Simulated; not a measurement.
# NaSb2: a trial structure relaxed, part 2 of 2

Aim: relax NaSb2 from this start, 3R molybdenite type (R3m, No. 160), and see where it ends.

DFT PBE, scalar-relativistic, plane waves, PAW. The steps go on from the part before.

### Step 4. The relaxation

File input.yaml:

```yaml
crystal:
  lattice:
    - [1.7010086618, 0.9820778088, 8.2255184581]
    - [-1.7010086618, 0.9820778088, 8.2255184581]
    - [0.0, -1.9641556175, 8.2255184581]
  atoms:
    - { symbol: Na, position: [0.9997459659, 0.9997459659, 0.9997459659] }
    - { symbol: Sb, position: [0.2227597601, 0.2227597601, 0.2227597601] }
    - { symbol: Sb, position: [0.444194274, 0.444194274, 0.444194274] }
basis:
  ecutwfc: 420
kpoints:
  mp_grid: { grid: [18, 18, 18] }
hamiltonian:
  xc: pbe
scf:
  occupations: { method: gaussian, width: 0.1 }
output:
  forces: true
  stress: true
  eigenvalues: true
relax:
  adjacent_minimum: "off"
  f_tol: 0.01
  max_steps: 80
  cell: { stress_tol: 0.05 }
```

Run with:

```sh
> dft run input.yaml --threads 1 --pin off --max-ram 2560MiB --backend cpu --events-out ev --progress --plain --runs-dir out
```

Output:

```text
Warning: RAYON_NUM_THREADS=1 ignored (pool sized by the plan → 1); use --threads N
basis.fft_grid_basis auto: the FFT boxes are laid along the combinations [[1, 0, -1], [0, 1, -1], [0, 0, 1]] of the cell's own vectors, 3.402, 3.402 and 8.457 Å long. The dense box has 24×24×60 points. Along the cell's own vectors, as sized, it would have 60×60×60, 6.25 times as many. Of the 6 symmetry operations that the crystal satisfies within crystal.symmetry.tolerance (time reversal apart; of a slab, those that keep its plane) the dense box along the cell's own vectors carries 6, and the one as laid loses 4 of those. basis.fft_grid_basis: typed keeps the cell's own vectors: state it where this run's energies or levels are differenced outside the engine with another run's, or held beside a run that keeps those vectors.
Engine: dft, aarch64-unknown-linux-gnu
Pseudopotentials: kind: paw
Pseudopotential: Na, paw, valence charge 9, recommended cutoff 420 eV (normal), Na.paw
Pseudopotential: Sb, paw, valence charge 15, recommended cutoff 420 eV (normal), Sb.paw
Functional definition: PBE
  parameter kappa = 0.804
  parameter beta = 0.06672455060314922
  exchange = pbe_x(kappa = kappa, mu = beta*pi^2/3)
  correlation = pbe_c(beta = beta)
Crystal: 3 atoms, lattice volume = 82.445 Å³
Basis set: ecut = 420 eV, 1617 PW (Γ), FFT grids on a1−a3, a2−a3, a3, exchange–correlation on 48×48×120 points (8 copies of the dense FFT grid, shifted against one another)
Bands: 24, of which v1, the nominal top of the filled ones, is band 20 counted from 1 (19 counted from 0)
Symmetry: 6 space group operations
Space group: R3m (ITA 160), of the structure as read, at distance tolerance 4.4e-5 Å
k-points: 580 of 5832 (time reversal used)
Non-local potential: Na, projectors of the file, l = 0: 3, l = 1: 2, l = 2: 1
Non-local potential: Sb, projectors of the file, l = 0: 2, l = 1: 2, l = 2: 2, l = 3: 2
PAW form: soft (Blöchl's): semilocal exchange-correlation on the pseudo side does not see the compensation charge
PAW one-centre angular grid: Na, 110 points (default); XC on 64 Gauss nodes
PAW one-centre angular grid: Sb, 590 points (default); XC on 64 Gauss nodes
Initial density: superposition of atomic densities (neutral atoms: chi_scale 0, normalization atom), corrected by the library's trained network
Initial wavefunctions: pseudopotential atomic-orbital guess
Functional: x = pbe(κ = 0.804, μ = 0.2195149727645171), c = pbe(β = 0.06672455060314922)
SCF iter   1: F=—  HF=-14455.183254 eV  |F-HF|=—  |Δ(HF+E_count)|=         —  Δρ=1.82e-3  dr2=1.46e-2  ethr=1.77e-3  ⟨swp⟩=6.5  Hψ=64564  notcnv=0
preconditioner: auto → Kerker (q_TF=auto, 2.408 Å⁻¹)  [metal: Δε(μ)=0.003 eV  Ē_g=7.601 eV  σ=0.100 eV  W_gap=0.02  n_scr=24 (ndim 8)  ℏωp=13.6 eV  f_vac=0.000  D(μ)=1.40/eV (n_scr^D=4)]
SCF iter   2: F=—  HF=-14455.180768 eV  |F-HF|=—  |Δ(HF+E_count)|=   2.49e-3  Δρ=1.27e-3  dr2=7.91e-3  ethr=3.76e-5  ⟨swp⟩=1.4  Hψ=18859  notcnv=0
SCF iter   3: F=—  HF=-14455.180014 eV  |F-HF|=—  |Δ(HF+E_count)|=   7.53e-4  Δρ=5.26e-4  dr2=1.01e-3  ethr=2.03e-5  ⟨swp⟩=2.0  Hψ=15011  notcnv=0
SCF iter   4: F=—  HF=-14455.179821 eV  |F-HF|=—  |Δ(HF+E_count)|=   1.93e-4  Δρ=3.07e-4  dr2=1.54e-4  ethr=2.59e-6  ⟨swp⟩=2.0  Hψ=15276  notcnv=0
SCF iter   5: F=—  HF=-14455.179800 eV  |F-HF|=—  |Δ(HF+E_count)|=   2.08e-5  Δρ=1.27e-4  dr2=1.23e-5  ethr=3.94e-7  ⟨swp⟩=2.0  Hψ=24423  notcnv=0
SCF iter   6: F=—  HF=-14455.179797 eV  |F-HF|=—  |Δ(HF+E_count)|=   2.91e-6  Δρ=3.34e-5  dr2=9.13e-7  ethr=3.14e-8  ⟨swp⟩=2.0  Hψ=24424  notcnv=0
SCF iter   7: F=—  HF=-14455.179797 eV  |F-HF|=—  |Δ(HF+E_count)|=   1.44e-7  Δρ=1.15e-5  dr2=1.39e-7  ethr=2.34e-9  ⟨swp⟩=2.0  Hψ=24945  notcnv=0
SCF iter   8: F=-14455.179797 eV  HF=-14455.179797 eV  |F-HF|=5.26e-10  |Δ(HF+E_count)|=   1.08e-8  Δρ=3.38e-6  dr2=9.02e-9  ethr=2.56e-10  ⟨swp⟩=6.8  Hψ=56433  notcnv=0
SCF 1 converged in 8 iterations: F = -14455.179797 eV  dr2 = 9.02e-9
relax step   1: F+E_penalty+E_count = -14455.17979698 eV  Δ(F+E_penalty+E_count) = +0.000e0 eV  max|allowed force component| = 1.166e-1 eV/Å  Δτ_max = 0.0000 Å  P = +0.029 GPa  Ω = 82.445 Å³  (8 SCF iters, dr2 threshold 1.00e-7 eV, accepted)
Crystal: 3 atoms, lattice volume = 82.511 Å³
Basis set: ecut = 420 eV, 1593 PW (Γ), FFT grids on a1−a3, a2−a3, a3, exchange–correlation on 48×48×120 points (8 copies of the dense FFT grid, shifted against one another)
Initial density: handed on by an earlier stage of this run
Initial wavefunctions: those handed on with the density
iter 1 solved again at ethr=4.46e-6 eV; its pass at ethr=3.10e-3 eV (dr2=1.74e-3 eV) is discarded
SCF iter   1: F=—  HF=-14455.185948 eV  |F-HF|=—  |Δ(HF+E_count)|=         —  Δρ=1.18e-3  dr2=1.54e-3  ethr=4.46e-6  ⟨swp⟩=2.4  Hψ=77716  notcnv=0
preconditioner: auto → Kerker (q_TF=auto, 2.408 Å⁻¹)  [metal: Δε(μ)=0.012 eV  Ē_g=7.603 eV  σ=0.100 eV  W_gap=0.07  n_scr=24 (ndim 8)  ℏωp=13.6 eV  f_vac=0.000  D(μ)=1.38/eV (n_scr^D=4)]
SCF iter   2: F=—  HF=-14455.185709 eV  |F-HF|=—  |Δ(HF+E_count)|=   2.39e-4  Δρ=6.99e-4  dr2=5.04e-4  ethr=3.94e-6  ⟨swp⟩=1.1  Hψ=13977  notcnv=0
SCF iter   3: F=—  HF=-14455.185588 eV  |F-HF|=—  |Δ(HF+E_count)|=   1.22e-4  Δρ=9.25e-5  dr2=1.83e-5  ethr=1.29e-6  ⟨swp⟩=2.0  Hψ=15993  notcnv=0
SCF iter   4: F=—  HF=-14455.185580 eV  |F-HF|=—  |Δ(HF+E_count)|=   7.80e-6  Δρ=4.30e-5  dr2=4.16e-6  ethr=4.70e-8  ⟨swp⟩=2.5  Hψ=19754  notcnv=0
SCF iter   5: F=-14455.185579 eV  HF=-14455.185579 eV  |F-HF|=1.81e-7  |Δ(HF+E_count)|=   5.62e-7  Δρ=1.00e-5  dr2=2.93e-7  ethr=7.69e-10  ⟨swp⟩=5.2  Hψ=57862  notcnv=0
SCF 2 converged in 5 iterations: F = -14455.185579 eV  dr2 = 2.93e-7
relax step   2: F+E_penalty+E_count = -14455.18557899 eV  Δ(F+E_penalty+E_count) = -5.782e-3 eV  max|allowed force component| = 4.307e-2 eV/Å  Δτ_max = 0.0288 Å  P = -0.141 GPa  Ω = 82.511 Å³  energy of the carried Pulay correction = -9.922e-6 eV  (5 SCF iters, dr2 threshold 3.00e-7 eV, accepted)
Crystal: 3 atoms, lattice volume = 81.759 Å³
Basis set: ecut = 420 eV, 1611 PW (Γ), FFT grids on a1−a3, a2−a3, a3, exchange–correlation on 48×48×120 points (8 copies of the dense FFT grid, shifted against one another)
iter 1 solved again at ethr=6.12e-6 eV; its pass at ethr=3.10e-3 eV (dr2=2.39e-3 eV) is discarded
SCF iter   1: F=—  HF=-14455.190078 eV  |F-HF|=—  |Δ(HF+E_count)|=         —  Δρ=1.57e-3  dr2=2.33e-3  ethr=6.12e-6  ⟨swp⟩=1.5  Hψ=84447  notcnv=0
preconditioner: auto → Kerker (q_TF=auto, 2.412 Å⁻¹)  [metal: Δε(μ)=0.005 eV  Ē_g=7.632 eV  σ=0.100 eV  W_gap=0.03  n_scr=24 (ndim 8)  ℏωp=13.6 eV  f_vac=0.000  D(μ)=1.37/eV (n_scr^D=4)]
SCF iter   2: F=—  HF=-14455.189761 eV  |F-HF|=—  |Δ(HF+E_count)|=   3.17e-4  Δρ=9.54e-4  dr2=1.12e-3  ethr=5.98e-6  ⟨swp⟩=1.0  Hψ=13920  notcnv=0
SCF iter   3: F=—  HF=-14455.189526 eV  |F-HF|=—  |Δ(HF+E_count)|=   2.36e-4  Δρ=1.48e-4  dr2=1.55e-4  ethr=2.86e-6  ⟨swp⟩=2.0  Hψ=15886  notcnv=0
SCF iter   4: F=—  HF=-14455.189497 eV  |F-HF|=—  |Δ(HF+E_count)|=   2.87e-5  Δρ=7.57e-5  dr2=1.99e-5  ethr=3.97e-7  ⟨swp⟩=1.8  Hψ=14608  notcnv=0
SCF iter   5: F=—  HF=-14455.189493 eV  |F-HF|=—  |Δ(HF+E_count)|=   3.61e-6  Δρ=2.39e-5  dr2=7.23e-7  ethr=5.11e-8  ⟨swp⟩=2.7  Hψ=23419  notcnv=0
SCF iter   6: F=-14455.189493 eV  HF=-14455.189493 eV  |F-HF|=2.03e-8  |Δ(HF+E_count)|=   1.91e-8  Δρ=1.02e-5  dr2=9.15e-8  ethr=7.69e-10  ⟨swp⟩=6.5  Hψ=57887  notcnv=0
SCF 3 converged in 6 iterations: F = -14455.189493 eV  dr2 = 9.15e-8
relax step   3: F+E_penalty+E_count = -14455.18949325 eV  Δ(F+E_penalty+E_count) = -3.914e-3 eV  max|allowed force component| = 1.841e-2 eV/Å  Δτ_max = 0.0373 Å  P = +0.157 GPa  Ω = 81.759 Å³  energy of the carried Pulay correction = +1.049e-4 eV  (6 SCF iters, dr2 threshold 3.00e-7 eV, accepted)
Crystal: 3 atoms, lattice volume = 82.094 Å³
Basis set: ecut = 420 eV, 1629 PW (Γ), FFT grids on a1−a3, a2−a3, a3, exchange–correlation on 48×48×120 points (8 copies of the dense FFT grid, shifted against one another)
iter 1 solved again at ethr=8.67e-7 eV; its pass at ethr=3.10e-3 eV (dr2=3.38e-4 eV) is discarded
SCF iter   1: F=—  HF=-14455.189777 eV  |F-HF|=—  |Δ(HF+E_count)|=         —  Δρ=2.53e-4  dr2=3.31e-4  ethr=8.67e-7  ⟨swp⟩=2.3  Hψ=73185  notcnv=0
preconditioner: auto → Kerker (q_TF=auto, 2.410 Å⁻¹)  [metal: Δε(μ)=0.011 eV  Ē_g=7.626 eV  σ=0.100 eV  W_gap=0.06  n_scr=24 (ndim 8)  ℏωp=13.6 eV  f_vac=0.000  D(μ)=1.37/eV (n_scr^D=4)]
SCF iter   2: F=—  HF=-14455.189752 eV  |F-HF|=—  |Δ(HF+E_count)|=   2.56e-5  Δρ=1.60e-4  dr2=1.79e-4  ethr=8.49e-7  ⟨swp⟩=1.0  Hψ=13920  notcnv=0
SCF iter   3: F=—  HF=-14455.189721 eV  |F-HF|=—  |Δ(HF+E_count)|=   3.07e-5  Δρ=4.99e-5  dr2=1.53e-5  ethr=4.58e-7  ⟨swp⟩=1.8  Hψ=14726  notcnv=0
SCF iter   4: F=—  HF=-14455.189712 eV  |F-HF|=—  |Δ(HF+E_count)|=   8.56e-6  Δρ=2.77e-5  dr2=1.25e-6  ethr=3.91e-8  ⟨swp⟩=1.9  Hψ=15099  notcnv=0
SCF iter   5: F=-14455.189712 eV  HF=-14455.189712 eV  |F-HF|=7.89e-9  |Δ(HF+E_count)|=   1.42e-7  Δρ=7.71e-6  dr2=7.25e-8  ethr=3.39e-10  ⟨swp⟩=4.5  Hψ=62296  notcnv=0
SCF 4 converged in 5 iterations: F = -14455.189712 eV  dr2 = 7.25e-8
relax step   4: F+E_penalty+E_count = -14455.18971229 eV  Δ(F+E_penalty+E_count) = -2.190e-4 eV  max|allowed force component| = 8.108e-3 eV/Å  Δτ_max = 0.0049 Å  P = +0.002 GPa  Ω = 82.094 Å³  energy of the carried Pulay correction = +5.366e-5 eV  (5 SCF iters, dr2 threshold 1.32e-7 eV, accepted)
Crystal: 3 atoms, lattice volume = 82.123 Å³
iter 1 solved again at ethr=2.76e-8 eV; its pass at ethr=3.10e-3 eV (dr2=1.08e-5 eV) is discarded
SCF iter   1: F=—  HF=-14455.189743 eV  |F-HF|=—  |Δ(HF+E_count)|=         —  Δρ=7.74e-5  dr2=1.16e-5  ethr=2.76e-8  ⟨swp⟩=3.0  Hψ=75641  notcnv=0
preconditioner: auto → Kerker (q_TF=auto, 2.410 Å⁻¹)  [metal: Δε(μ)=0.008 eV  Ē_g=7.622 eV  σ=0.100 eV  W_gap=0.05  n_scr=24 (ndim 8)  ℏωp=13.6 eV  f_vac=0.000  D(μ)=1.37/eV (n_scr^D=4)]
SCF iter   2: F=—  HF=-14455.189737 eV  |F-HF|=—  |Δ(HF+E_count)|=   5.93e-6  Δρ=4.53e-5  dr2=4.60e-6  ethr=2.76e-8  ⟨swp⟩=1.0  Hψ=13920  notcnv=0
SCF iter   3: F=—  HF=-14455.189738 eV  |F-HF|=—  |Δ(HF+E_count)|=   8.92e-7  Δρ=9.40e-6  dr2=4.43e-7  ethr=1.18e-8  ⟨swp⟩=1.5  Hψ=14215  notcnv=0
SCF iter   4: F=—  HF=-14455.189738 eV  |F-HF|=—  |Δ(HF+E_count)|=   9.12e-8  Δρ=5.69e-6  dr2=8.16e-8  ethr=1.14e-9  ⟨swp⟩=2.2  Hψ=19667  notcnv=0
SCF iter   5: F=-14455.189738 eV  HF=-14455.189738 eV  |F-HF|=1.51e-9  |Δ(HF+E_count)|=   1.93e-8  Δρ=1.49e-6  dr2=3.46e-9  ethr=1.81e-11  ⟨swp⟩=4.3  Hψ=65181  notcnv=0
SCF 5 converged in 5 iterations: F = -14455.189738 eV  dr2 = 3.46e-9
relax step   5: F+E_penalty+E_count = -14455.18973814 eV  Δ(F+E_penalty+E_count) = -2.584e-5 eV  max|allowed force component| = 9.788e-4 eV/Å  Δτ_max = 0.0021 Å  P = -0.004 GPa  Ω = 82.123 Å³  energy of the carried Pulay correction = +4.920e-5 eV  (5 SCF iters, dr2 threshold 7.05e-9 eV, accepted)
Initial wavefunctions: pseudopotential atomic-orbital guess (no wavefunctions were taken with the density)
iter 1 solved again at ethr=1.21e-7 eV; its pass at ethr=3.10e-3 eV (dr2=4.72e-5 eV) is discarded
SCF iter   1: F=—  HF=-14455.189507 eV  |F-HF|=—  |Δ(HF+E_count)|=         —  Δρ=1.39e-4  dr2=3.69e-7  ethr=1.21e-7  ⟨swp⟩=3.1  Hψ=99434  notcnv=0
SCF iter   2: F=—  HF=-14455.189623 eV  |F-HF|=—  |Δ(HF+E_count)|=   1.16e-4  Δρ=7.06e-5  dr2=9.37e-8  ethr=9.45e-10  ⟨swp⟩=2.3  Hψ=21019  notcnv=0
SCF iter   3: F=—  HF=-14455.189665 eV  |F-HF|=—  |Δ(HF+E_count)|=   4.21e-5  Δρ=1.36e-6  dr2=8.19e-10  ethr=2.40e-10  ⟨swp⟩=2.0  Hψ=25208  notcnv=0
SCF iter   4: F=—  HF=-14455.189665 eV  |F-HF|=—  |Δ(HF+E_count)|=   2.57e-9  Δρ=4.34e-7  dr2=1.58e-10  ethr=2.10e-12  ⟨swp⟩=2.0  Hψ=25183  notcnv=0
SCF iter   5: F=—  HF=-14455.189665 eV  |F-HF|=—  |Δ(HF+E_count)|=  1.27e-10  Δρ=2.15e-7  dr2=6.19e-11  ethr=1.00e-12  ⟨swp⟩=1.0  Hψ=13920  notcnv=0
SCF iter   6: F=-14455.189665 eV  HF=-14455.189665 eV  |F-HF|=1.27e-11  |Δ(HF+E_count)|=  1.46e-11  Δρ=1.18e-7  dr2=2.25e-11  ethr=1.00e-12  ⟨swp⟩=6.7  Hψ=62331  notcnv=0
SCF 6 converged in 6 iterations: F = -14455.189665 eV  dr2 = 2.25e-11
relax step   6: F+E_penalty+E_count = -14455.18966548 eV  Δ(F+E_penalty+E_count) = +7.265e-5 eV  max|allowed force component| = 9.932e-4 eV/Å  Δτ_max = 0.0000 Å  P = -0.003 GPa  Ω = 82.123 Å³  stress off target by 6.48e-3 GPa  SCF on the basis re-selected at this cell (its energy is not comparable with the rows above)  (6 SCF iters)
basis re-selected at this cell: Δ(F+E_penalty+E_count) = +7.265e-5 eV, ΔP = +0.000 GPa vs the last step (what re-selecting the basis moved, of the pressure what is left beyond the Pulay correction that the steps carried, after the strain that the cell walked since its last selection, with what the two solves' SCF thresholds leave and, on support functions, any second-order correction that the steps lacked; it is no measure of the basis error at this ecutwfc). This SCF's stress stands 6.48e-3 GPa from its target on what of the cell is left free (relax.cell.stress_tol is 5.00e-2 GPa) and its largest allowed force component is 9.93e-4 eV/Å (relax.f_tol is 1.00e-2 eV/Å): within both
SCF converged after 6 iterations
Free energy (F): -14455.189665 eV
Harris-Foulkes:  -14455.189665 eV  (|F-HF|=1.27e-11)
Internal energy: -14455.182811 eV  (E = F + TS)
E sigma→0 (E₀):  -14455.186238 eV
Entropy (-TS):   -0.006855 eV (-2.285 meV/atom)
Fermi energy:    8.459512 eV
--- Per-component energies (eV) ---
  E_band       = -556.600058
  E_kinetic    = 533.144570
  E_local      = -4457.289527  (includes V_loc(G=0)·N_el)
  E_nonlocal   = 838.176852
  E_hartree    = 1898.502598
  E_xc         = -315.448887
  E_vxc        = -241.984827  (∫ρ·V_xc dr)
  E_paw        = -9412.130100  (= ΣΔE_a)
  E_vpaw       = -1025.652296  (= ΣTr[D̂ρ^β])
  E_aug_tail   = -0.000032  (compensation charges beyond the density's cutoff)
  E_ewald      = -3540.138284
  E_smearing   = -0.006855  (= −TS)
  E_closure    = 0.000000  (closes the sum)
  Σ components = -14455.189665   (vs F -14455.189665, Δ=0.00e0)
--- Forces (eV/Å), atoms counted from 1 ---
  atom   1  Na     0.00000000    -0.00000000    -0.00004906
  atom   2  Sb     0.00000000    -0.00000000    -0.00094352
  atom   3  Sb     0.00000000     0.00000000     0.00099351
  max |Σ_I F_I| component: 9.18e-7 eV/Å
--- Stress (GPa, compression-positive) ---
       -0.006485      -0.000000      -0.000000
       -0.000000      -0.006485       0.000000
       -0.000000       0.000000       0.002546
  P = ⅓ Tr σ = -0.0035 GPa (-0.035 kbar)
--- Band table (eV; the first three rows and the last of 580) ---
  k-point 0: bands = ["-44.0855", "-20.7088", "-20.7088", "-20.7063", "-20.7063", "-20.6443", "-20.6378", "-20.6216", "-20.6216", "-20.6078", "-20.6078", "-15.9924", "-15.9858", "-15.9858", "-3.3807", "-2.0113", "3.5650", "7.8317", "9.3433", "12.8447", "12.8447", "13.4286", "13.4286", "17.1664"]
  k-point 1: bands = ["-44.0854", "-20.7090", "-20.7067", "-20.7065", "-20.7042", "-20.6432", "-20.6368", "-20.6223", "-20.6220", "-20.6087", "-20.6079", "-15.9920", "-15.9883", "-15.9864", "-3.3272", "-1.9608", "3.6218", "7.8616", "9.4095", "12.2952", "12.6582", "13.0008", "13.3498", "17.1921"]
  k-point 2: bands = ["-44.0849", "-20.7097", "-20.7070", "-20.7007", "-20.6982", "-20.6399", "-20.6344", "-20.6236", "-20.6230", "-20.6110", "-20.6082", "-15.9953", "-15.9907", "-15.9880", "-3.1673", "-1.8100", "3.7912", "7.9499", "9.6016", "11.0882", "11.9645", "12.2252", "13.0881", "16.5447"]
  k-point 579: bands = ["-44.0855", "-20.7088", "-20.7088", "-20.7063", "-20.7063", "-20.6443", "-20.6377", "-20.6216", "-20.6216", "-20.6078", "-20.6078", "-15.9924", "-15.9858", "-15.9858", "-3.3412", "-2.1002", "4.2595", "5.8990", "12.0800", "12.8179", "12.8179", "13.4665", "13.4665", "14.6111"]
--- Relaxed structure (5 steps of the walk, 5 accepted, 1 SCFs on fresh bases) ---
  F+E_penalty+E_count = -14455.18966548 eV   max|allowed force component| = 9.932e-4 eV/Å   (the final SCF, on the basis selected at the relaxed cell)
  cell:  # Å, volume = 82.1231 Å³
    - [1.682602604433483, 0.9714510666258032, 8.373586016956649]
    - [-1.682602604433483, 0.9714510666258032, 8.373586016956649]
    - [2.133308591166867e-33, -1.9429021332007057, 8.373586016962552]
  atoms:
    - { symbol: Na, position: [0.999763241845412, 0.999763241845412, 0.9997632418454119] }
    - { symbol: Sb, position: [0.22515827757712417, 0.22515827757712417, 0.22515827757712417] }
    - { symbol: Sb, position: [0.4417784805774641, 0.4417784805774641, 0.44177848057746405] }
```

Wall time 8.1 min (1 thread of Arm Neoverse V2, shared host); peak memory 1.1 GiB.

The steps of the relaxation:

```csv
step,E - E(step 1) (eV/cell),largest force component (eV/Å),pressure (GPa),volume (Å³)
1,0.0000,0.1166,0.03,82.45
2,-0.0058,0.0431,-0.14,82.51
3,-0.0097,0.0184,0.16,81.76
4,-0.0099,0.0081,0.00,82.09
5,-0.0099,0.0010,0.00,82.12
6,-0.0099,0.0010,0.00,82.12
```

Step 1 is the start. Step 6 repeats the geometry before it on a plane-wave basis chosen anew for that cell, so its energy need not be comparable with the rows above.

Lengths and angles in the start's conventional setting:

|  | before | after | change |
| --- | --- | --- | --- |
| a (Å) | 3.402 | 3.365 | -1.1 % |
| b (Å) | 3.402 | 3.365 | -1.1 % |
| c (Å) | 24.677 | 25.121 | +1.8 % |
| volume (Å³/atom) | 27.48 | 27.37 | -0.4 % |
| shortest distance (Å) | 3.357 | 3.336 | -0.6 % |
| space group (0.01 Å) | R3m | R3m | same |

Forces and stress were held to the start's 6 operations: a distortion of lower symmetry was not tested.

### Step 5. Results

The summary covers parts 1 to 2. Changes of volume or cell count from the first structure of part 1.

Formation energies count from the elements, computed with the same settings in runs not shown here.

| quantity | value |
| --- | --- |
| cell (conventional) | a = 3.365 Å, b = 3.365 Å, c = 25.121 Å, α = 90.00°, β = 90.00°, γ = 120.00° |
| space group | R3m (No. 160) |
| volume | 27.37 Å³/atom |
| gap on the mesh | none (metal) |
| formation energy from the elements | +0.068 eV/atom |

**Reading.** The space group stayed R3m, and from the first guess the volume went from 23.80 to 27.37 Å³/atom. The formation energy of +0.07 eV/atom is positive, so the elements lie lower than this structure; another structure of the compound can lie lower. Spin-orbit coupling is left out for Sb.
